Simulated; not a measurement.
# Zn2SeS: a closer look at a trial structure, part 2 of 4

This session takes a relaxed cell of Zn2SeS and sets out to locate the band edges and the effective masses and see how the gap depends on the level of theory.

DFT PBE, scalar-relativistic, plane waves, PAW. Earlier steps stand in the parts before.

## 4. Level of theory: r2SCAN

Contents of input.yaml:

```yaml
crystal:
  lattice:
    - [3.9495058759, -2.89e-08, 0.0]
    - [-1.9747529129, 3.4203724353, 0.0]
    - [0.0, 0.0, 12.9326383]
  atoms:
    - { symbol: Zn, position: [0.0, 0.0, 0.010796] }
    - { symbol: Zn, position: [0.0, 0.0, 0.489563] }
    - { symbol: Zn, position: [0.3333333333, 0.6666666667, 0.250019] }
    - { symbol: Zn, position: [0.6666666667, 0.3333333333, 0.750268] }
    - { symbol: Se, position: [0.0, 0.0, 0.681456] }
    - { symbol: Se, position: [0.6666666667, 0.3333333333, 0.941824] }
    - { symbol: S, position: [0.0, 0.0, 0.192874] }
    - { symbol: S, position: [0.3333333333, 0.6666666667, 0.4332] }
basis:
  ecutwfc: 500
kpoints:
  mp_grid: { grid: [12, 12, 2] }
  band_path:
    path:
      - [[0.0, 0.0, 0.0], [0.5, 0.0, 0.0], [0.33333333, 0.33333333, 0.0], [0.0, 0.0, 0.0], [0.0, 0.0, 0.5], [0.5, 0.0, 0.5], [0.33333333, 0.33333333, 0.5], [0.0, 0.0, 0.5]]
      - [[0.5, 0.0, 0.5], [0.5, 0.0, 0.0]]
      - [[0.33333333, 0.33333333, 0.5], [0.33333333, 0.33333333, 0.0]]
    npoints: 14
hamiltonian:
  xc: r2scan
scf:
  occupations: { method: gaussian, width: 0.02 }
  n_extra_bands: 20
output:
  forces: true
  stress: true
  eigenvalues: true
  populations: true
  dos: { projected: true, de: 0.02, nscf_kmesh: { grid: [18, 18, 3] } }
  bader: true
  write_density: true
  write_potential: true
  elf: true
  volumetric_format: npy
```

The run is started by

```console
dft run input.yaml --threads 4 --pin off --max-ram 8192MiB --backend cpu --events-out ev --progress --plain --runs-dir out
```

What it wrote:

```text
Warning: RAYON_NUM_THREADS=4 ignored (pool sized by the plan → 4); use --threads N
scf.n_extra_bands = 20 over 46 filled bands (N_el = 92.0): the run solves 66 bands
Engine: dft, x86_64-unknown-linux-gnu
Pseudopotentials: kind: paw
Pseudopotential: Zn, paw, valence charge 12, recommended cutoff 500 eV (meta_gga), Zn.paw
Pseudopotential: Se, paw, valence charge 16, recommended cutoff 500 eV (meta_gga), Se.paw
Pseudopotential: S, paw, valence charge 6, recommended cutoff 500 eV (meta_gga), S.paw
Functional definition: r2SCAN
  parameter k0 = 0.174
  parameter k1 = 0.065
  parameter a1 = 4.9479
  exchange = r2scan_x(k0 = k0, k1 = k1, a1 = a1)
  correlation = r2scan_c
Crystal: 8 atoms, lattice volume = 174.704 Å³
Basis set: ecut = 500 eV, 4421 PW (Γ), exchange–correlation on 120×120×384 points (64 copies of the dense FFT grid, shifted against one another)
Bands: 66, of which v1, the nominal top of the filled ones, is band 46 counted from 1 (45 counted from 0)
Symmetry: 6 space group operations
Space group: P3m1 (ITA 156), of the structure as read, at distance tolerance 5.6e-5 Å
k-points: 38 of 288 (time reversal used)
Non-local potential: Zn, projectors of the file, l = 0: 2, l = 1: 2, l = 2: 3, l = 3: 1
Non-local potential: Se, projectors of the file, l = 0: 2, l = 1: 2, l = 2: 3, l = 3: 1
Non-local potential: S, projectors of the file, l = 0: 2, l = 1: 2, l = 2: 2
PAW form: soft (Blöchl's): semilocal exchange-correlation on the pseudo side does not see the compensation charge
PAW frozen core: Zn, regenerated for the run's functional (the file was generated under x = pbe(κ = 0.804, μ = 0.2195149727645171), c = pbe(β = 0.06672455060314922))
PAW frozen core: Se, regenerated for the run's functional (the file was generated under x = pbe(κ = 0.804, μ = 0.2195149727645171), c = pbe(β = 0.06672455060314922))
PAW frozen core: S, regenerated for the run's functional (the file was generated under x = pbe(κ = 0.804, μ = 0.2195149727645171), c = pbe(β = 0.06672455060314922))
PAW one-centre angular grid: Zn, 590 points (default); XC on 261 of its mesh's 2673 points in the sphere
PAW one-centre angular grid: Se, 590 points (default); XC on 160 Gauss nodes
PAW one-centre angular grid: S, 302 points (default); XC on 160 Gauss nodes
Initial density: superposition of atomic densities (neutral atoms: chi_scale 0, normalization atom), corrected by the library's trained network
Initial wavefunctions: pseudopotential atomic-orbital guess
Functional: x = r2scan, c = r2scan; τ floored in thin density (d = 2e-4 eV/Å³)
SCF iter   1: F=—  HF=-26077.764629 eV  |F-HF|=—  |Δ(HF+E_count)|=         —  Δρ=1.46e-2  dr2=1.78e-1  dr2_τ=2.19e-2  ethr=1.77e-3  ⟨swp⟩=6.2  Hψ=11026  notcnv=0  defer=196
preconditioner: auto → Resta (q_TF=auto, 2.452 Å⁻¹)  ε∞=4.1  [insulator: Δε(μ)=1.918 eV  Ē_g=13.595 eV  σ=0.020 eV  W_gap=1.00  n_scr=52 (ndim 8)  ℏωp=23.8 eV  f_vac=0.080  D(μ)=0.00/eV (n_scr^D=0)  ε∞_Penn≈4.1]
SCF iter   2: F=—  HF=-26077.753814 eV  |F-HF|=—  |Δ(HF+E_count)|=   1.08e-2  Δρ=2.12e-3  dr2=7.01e-3  dr2_τ=9.02e-4  ethr=1.94e-4  ⟨swp⟩=2.2  Hψ=4346  notcnv=0  defer=526
SCF iter   3: F=—  HF=-26077.748253 eV  |F-HF|=—  |Δ(HF+E_count)|=   5.56e-3  Δρ=3.06e-3  dr2=7.98e-3  dr2_τ=4.63e-5  ethr=7.62e-6  ⟨swp⟩=2.0  Hψ=3432  notcnv=0  defer=526
SCF iter   4: F=—  HF=-26077.747758 eV  |F-HF|=—  |Δ(HF+E_count)|=   4.95e-4  Δρ=8.06e-4  dr2=7.32e-4  dr2_τ=1.37e-5  ethr=7.62e-6  ⟨swp⟩=2.7  Hψ=3856  notcnv=0  defer=526
SCF iter   5: F=—  HF=-26077.747697 eV  |F-HF|=—  |Δ(HF+E_count)|=   6.09e-5  Δρ=1.67e-4  dr2=4.58e-5  dr2_τ=1.26e-6  ethr=7.96e-7  ⟨swp⟩=2.0  Hψ=3730  notcnv=0  defer=526
SCF iter   6: F=—  HF=-26077.747641 eV  |F-HF|=—  |Δ(HF+E_count)|=   5.62e-5  Δρ=8.40e-5  dr2=1.15e-5  dr2_τ=2.81e-7  ethr=4.98e-8  ⟨swp⟩=2.0  Hψ=3187  notcnv=0  defer=526
SCF iter   7: F=—  HF=-26077.747641 eV  |F-HF|=—  |Δ(HF+E_count)|=   2.80e-7  Δρ=4.06e-5  dr2=2.02e-6  dr2_τ=3.43e-8  ethr=1.25e-8  ⟨swp⟩=2.0  Hψ=3198  notcnv=0  defer=526
SCF iter   8: F=—  HF=-26077.747640 eV  |F-HF|=—  |Δ(HF+E_count)|=   2.48e-7  Δρ=1.07e-5  dr2=1.74e-7  dr2_τ=4.06e-9  ethr=2.19e-9  ⟨swp⟩=2.0  Hψ=3243  notcnv=0  defer=526
SCF iter   9: F=-26077.747641 eV  HF=-26077.747641 eV  |F-HF|=8.68e-9  |Δ(HF+E_count)|=   2.62e-7  Δρ=4.51e-6  dr2=3.03e-8  dr2_τ=4.19e-10  ethr=1.09e-10  ⟨swp⟩=16.3  Hψ=20181  notcnv=0
SCF 1 converged in 9 iterations: F = -26077.747641 eV  dr2 = 3.03e-8
NSCF: frozen V_eff on 129 k-points
NSCF: frozen V_eff on 101 k-points
SCF converged after 9 iterations
Free energy (F): -26077.747641 eV
Harris-Foulkes:  -26077.747641 eV  (|F-HF|=8.68e-9)
Internal energy: -26077.747641 eV  (E = F + TS)
E sigma→0 (E₀):  -26077.747641 eV
Fermi energy:    6.832138 eV
--- Per-component energies (eV) ---
  E_band       = -832.784109
  E_kinetic    = 970.777660
  E_local      = -14191.101952  (includes V_loc(G=0)·N_el)
  E_nonlocal   = 1340.393487
  E_hartree    = 6435.980745
  E_xc         = -873.925853
  E_vxc        = -612.065723  (∫ρ·V_xc dr)
  E_paw        = -12472.550155  (= ΣΔE_a)
  E_vpaw       = -1243.446972  (= ΣTr[D̂ρ^β])
  E_aug_tail   = -0.000637  (compensation charges beyond the density's cutoff)
  E_vtau       = 30.689988  (kinetic-family band-sum trace: ∫τ·v_τ [+ j·A + Jᵃ·Aᵃ] dr)
  E_ewald      = -7282.841387
  E_core_change = -4.479549  (= ΣΔE_core)
  E_smearing   = -0.000000  (= −TS)
  E_closure    = 0.000000  (closes the sum)
  Σ components = -26077.747641   (vs F -26077.747641, Δ=0.00e0)
--- Forces (eV/Å), atoms counted from 1 ---
  atom   1  Zn    -0.00000000     0.00000000    -0.01692603
  atom   2  Zn     0.00000000     0.00000000     0.01539530
  atom   3  Zn    -0.00000000     0.00000000     0.02655584
  atom   4  Zn    -0.00000000     0.00000000    -0.02474217
  atom   5  Se    -0.00000000    -0.00000000     0.02602139
  atom   6  Se     0.00000000    -0.00000000     0.02126297
  atom   7  S     -0.00000000     0.00000000    -0.02337977
  atom   8  S      0.00000000    -0.00000000    -0.02422572
  max |Σ_I F_I| component: 3.82e-5 eV/Å
--- Stress (GPa, compression-positive) ---
       -2.185980       0.000000      -0.000000
        0.000000      -2.185980      -0.000000
        0.000000      -0.000000      -2.192528
  P = ⅓ Tr σ = -2.1882 GPa (-21.882 kbar)
--- Band table (eV; the first three rows and the last of 38) ---
  k-point 0: bands = ["-41.6242", "-41.6188", "-41.6188", "-41.6128", "-41.6087", "-41.6087", "-41.6080", "-41.6080", "-41.5989", "-41.5989", "-7.8606", "-7.4660", "-7.4547", "-7.0148", "-0.9113", "-0.9113", "-0.8939", "-0.8683", "-0.8683", "-0.7947", "-0.7264", "-0.7122", "-0.7122", "-0.6772", "-0.6772", "-0.4933", "-0.4933", "-0.4521", "-0.4521", "-0.3603", "-0.3603", "-0.3346", "-0.3346", "-0.2419", "0.4804", "2.7418", "2.7634", "4.5519", "4.5519", "4.9911", "4.9911", "5.4541", "5.4541", "5.5846", "5.8891", "5.8891", "7.7750", "8.7037", "9.3486", "9.3985", "12.1284", "12.1284", "12.3012", "12.5743", "12.5743", "12.7331", "12.8719", "12.9159", "12.9159", "13.2850", "13.2850", "15.0724", "16.3616", "16.3616", "16.7009", "16.8375"]
  k-point 1: bands = ["-41.6242", "-41.6188", "-41.6188", "-41.6128", "-41.6087", "-41.6087", "-41.6080", "-41.6080", "-41.5989", "-41.5989", "-7.7977", "-7.6904", "-7.1654", "-7.1433", "-0.9108", "-0.9108", "-0.8979", "-0.8690", "-0.8690", "-0.8043", "-0.7115", "-0.7115", "-0.6780", "-0.6780", "-0.5675", "-0.5425", "-0.4925", "-0.4925", "-0.4525", "-0.4525", "-0.3601", "-0.3601", "-0.3350", "-0.3350", "1.2112", "1.3449", "4.3489", "4.5579", "4.5631", "4.5631", "4.9539", "4.9539", "5.5061", "5.5061", "5.8624", "5.8624", "8.5842", "8.6017", "9.0014", "9.3115", "11.9512", "12.1973", "12.1973", "12.4063", "12.5137", "12.5137", "12.9285", "12.9285", "13.2163", "13.2163", "14.1039", "14.4215", "16.6443", "16.6443", "16.9579", "17.0549"]
  k-point 2: bands = ["-41.6241", "-41.6188", "-41.6188", "-41.6128", "-41.6087", "-41.6087", "-41.6080", "-41.6080", "-41.5989", "-41.5989", "-7.8185", "-7.4310", "-7.4189", "-6.9905", "-0.9119", "-0.9015", "-0.8882", "-0.8628", "-0.8571", "-0.7893", "-0.7210", "-0.7105", "-0.7038", "-0.6719", "-0.6676", "-0.4951", "-0.4938", "-0.4570", "-0.4512", "-0.3628", "-0.3602", "-0.3444", "-0.3337", "-0.2297", "0.5434", "2.7201", "2.7449", "4.2377", "4.4536", "4.6864", "4.9158", "5.0776", "5.3554", "5.4019", "5.5382", "5.8183", "8.2142", "9.0282", "9.7257", "9.7549", "11.8645", "12.0749", "12.2610", "12.2661", "12.4802", "12.7652", "12.9176", "12.9566", "13.0677", "13.5063", "13.5288", "14.8950", "15.8488", "16.0245", "16.8051", "17.1423"]
  k-point 37: bands = ["-41.6239", "-41.6189", "-41.6188", "-41.6126", "-41.6085", "-41.6085", "-41.6081", "-41.6080", "-41.5987", "-41.5987", "-6.9153", "-6.8760", "-6.7160", "-6.7068", "-0.8232", "-0.7644", "-0.7171", "-0.6846", "-0.6831", "-0.6788", "-0.5847", "-0.5741", "-0.5271", "-0.5145", "-0.4913", "-0.4811", "-0.4158", "-0.3810", "-0.3673", "-0.3632", "-0.2094", "-0.1907", "-0.1421", "-0.1050", "0.9364", "1.0767", "1.1863", "1.2384", "2.2221", "2.6539", "2.8544", "3.0728", "3.7356", "4.0430", "4.0508", "4.1636", "10.1295", "10.1884", "10.8114", "11.1298", "11.7458", "12.0533", "12.6041", "12.8337", "12.9659", "13.9127", "13.9516", "13.9813", "15.0450", "15.4382", "15.5724", "15.7430", "15.7916", "16.1908", "16.5377", "16.8424"]
--- Löwdin populations: 8 sites ---
  site symbol       q [e]
     0     Zn     10.7204
     1     Zn     10.7107
     2     Zn     10.7073
     3     Zn     10.7285
     4     Se     17.0886
     5     Se     17.0903
     6      S      7.1073
     7      S      7.1069
  spilling = 0.008045 (of n_electrons = 92.000000)
--- Bader charges: 8 sites ---
  site symbol  charge [e]  shift [e]
     0     Zn      0.8632     0.0017
     1     Zn      0.9488     0.0019
     2     Zn      0.9716     0.0025
     3     Zn      0.8348     0.0009
     4     Se     -0.8370     0.0008
     5     Se     -0.8401     0.0009
     6      S     -0.9727     0.0027
     7      S     -0.9686     0.0026
  estimated error of the sums over rays = 3.5e-4 e
```

It took 1.8 min on 4 threads of AMD EPYC 7R43 (Zen 3), shared host; peak memory 1.7 GiB.

By site:

```csv
atom,Löwdin electrons,Bader charge (e),Bader volume (Å³)
Zn1,10.72,+0.86,14.2
Zn2,10.71,+0.95,14.1
Zn3,10.71,+0.97,14.1
Zn4,10.73,+0.83,14.8
Se5,17.09,-0.84,30.7
Se6,17.09,-0.84,30.9
S7,7.11,-0.97,27.9
S8,7.11,-0.97,28.2
```

The Löwdin counts miss 0.74 of the 92 electrons, which the atomic orbitals do not span, so they are no charges.

From bands.tsv, the levels nearest the gap at the path's corners, in eV from the valence-band top:

| point | band 43 | band 44 | band 45 | band 46 | band 47 | band 48 | band 49 | band 50 |
| --- | --- | --- | --- | --- | --- | --- | --- | --- |
| Γ | -0.43 | -0.31 | 0.00 | 0.00 | 1.89 | 2.81 | 3.46 | 3.51 |
| M | -1.79 | -1.62 | -1.30 | -0.95 | 3.14 | 3.23 | 3.64 | 4.23 |
| K | -2.48 | -2.05 | -1.83 | -1.50 | 4.36 | 4.71 | 4.85 | 5.12 |
| Γ | -0.43 | -0.31 | 0.00 | 0.00 | 1.89 | 2.81 | 3.46 | 3.51 |
| A | -0.38 | -0.38 | -0.03 | -0.03 | 2.69 | 2.71 | 3.11 | 3.42 |
| L | -1.81 | -1.61 | -1.42 | -1.04 | 3.43 | 3.66 | 3.81 | 3.98 |
| H | -2.15 | -1.85 | -1.84 | -1.73 | 4.24 | 4.30 | 4.92 | 5.24 |
| A | -0.38 | -0.38 | -0.03 | -0.03 | 2.69 | 2.71 | 3.11 | 3.42 |
| L | -1.81 | -1.61 | -1.42 | -1.04 | 3.43 | 3.66 | 3.81 | 3.98 |
| M | -1.79 | -1.62 | -1.30 | -0.95 | 3.14 | 3.23 | 3.64 | 4.23 |
| H | -2.15 | -1.85 | -1.84 | -1.73 | 4.24 | 4.30 | 4.92 | 5.24 |
| K | -2.48 | -2.05 | -1.83 | -1.50 | 4.36 | 4.71 | 4.85 | 5.12 |

Highest filled and lowest empty level along the path:

```
distance (1/Å)  highest filled (eV)  lowest empty (eV)
          0.00                 0.00               1.89
          0.26                -0.20               2.85
          0.52                -0.61               3.49
          0.79                -0.91               3.19
          0.99                -1.04               3.23
          1.15                -1.41               3.68
          1.30                -1.51               4.11
          1.45                -1.50               4.36
          1.75                -1.35               4.19
          2.05                -0.71               3.77
          2.36                -0.08               2.32
          2.54                 0.00               1.92
          2.61                -0.01               2.13
          2.68                -0.02               2.44
          2.75                -0.03               2.69
          3.01                -0.24               3.36
          3.28                -0.68               3.54
          3.54                -1.00               3.43
          3.75                -1.10               3.52
          3.90                -1.38               4.15
          4.05                -1.57               4.27
          4.20                -1.73               4.24
          4.50                -1.22               4.30
          4.81                -0.71               3.87
          5.11                -0.11               2.99
          5.28                -1.04               3.42
          5.35                -1.01               3.35
          5.42                -0.97               3.23
          5.49                -0.96               3.15
          5.54                -1.73               4.25
          5.61                -1.67               4.37
          5.68                -1.55               4.43
          5.75                -1.50               4.36
```

States per cell in windows of 1 eV, from dos.tsv and pdos.tsv (zero at the valence-band top):

```csv
from,to,total,Zn 4s,Zn 3d,Se 4p,S 3p
-6,-5,1.00,0.18,0.32,0.15,0.33
-5,-4,5.09,1.22,0.59,1.50,1.54
-4,-3,2.88,0.25,0.29,0.90,1.24
-3,-2,5.72,0.17,0.40,1.94,2.94
-2,-1,7.32,0.07,0.49,3.55,2.93
-1,0,2.24,0.01,0.16,1.55,0.46
0,1,0.00,0.00,0.00,0.00,0.00
1,2,0.00,0.00,0.00,0.00,0.00
2,3,0.16,0.09,0.00,0.01,0.02
3,4,2.84,1.19,0.01,0.21,0.29
4,5,5.03,1.71,0.01,0.49,0.44
5,6,4.10,0.80,0.01,0.28,0.24
6,7,5.12,0.33,0.01,0.15,0.12
```

A further 68 or so states lie below the table's range.

Density in a lattice plane of the grid's cell (edges 3.95 and 12.93 Å, at 0.000 of the third edge), which holds Zn and Se and S.

Values in e/Å³, 12 rows by 6 columns:
```
 0.12  0.12  0.19  0.28  0.20  0.12
 0.02  0.03  0.06  0.08  0.06  0.03
 0.79  0.43  0.18  0.16  0.20  0.43
31.11  2.03  0.23  0.07  0.23  2.03
 0.44  0.24  0.06  0.02  0.06  0.24
35.45  1.45  0.17  0.13  0.17  1.45
 0.39  0.19  0.20  0.28  0.20  0.19
 0.03  0.04  0.06  0.08  0.06  0.04
 0.89  0.56  0.20  0.16  0.19  0.56
 0.76  0.92  0.18  0.06  0.18  0.92
 0.55  0.25  0.06  0.03  0.06  0.25
37.22  1.50  0.22  0.18  0.22  1.50
```
Columns run along the first of these edges and rows up along the second, over one cell in 6 and 12 even steps from the bottom left corner. Atoms in the plane (fractional): Zn at (0.00, 0.01), Zn at (0.00, 0.49), Se at (0.00, 0.68), S at (0.00, 0.19).

ELF in the same plane.

Ten even steps from '0' (0.00) to '9' (0.84):
```
12388832
11367631
00023200
43111113
88721278
27941497
58840488
99610169
11100011
00146410
01278721
11377731
00023200
54111114
99821289
07941497
89830389
65300035
01112111
00267620
```
Columns run along the first of these edges and rows up along the second, over one cell in 8 and 20 even steps from the bottom left corner. Atoms in the plane (fractional): Zn at (0.00, 0.01), Zn at (0.00, 0.49), Se at (0.00, 0.68), S at (0.00, 0.19).

Both are smooth fields of the valence electrons: close to the nuclei they are not physical.

Outside the cores ELF peaks at 0.90 on the S–Zn line, 0.8 Å from S; 0.90 in the shell around S, 0.7 Å from S; 0.83 on the Se–Zn line, 0.9 Å from Se.

(Continued in part 3 of 4.)
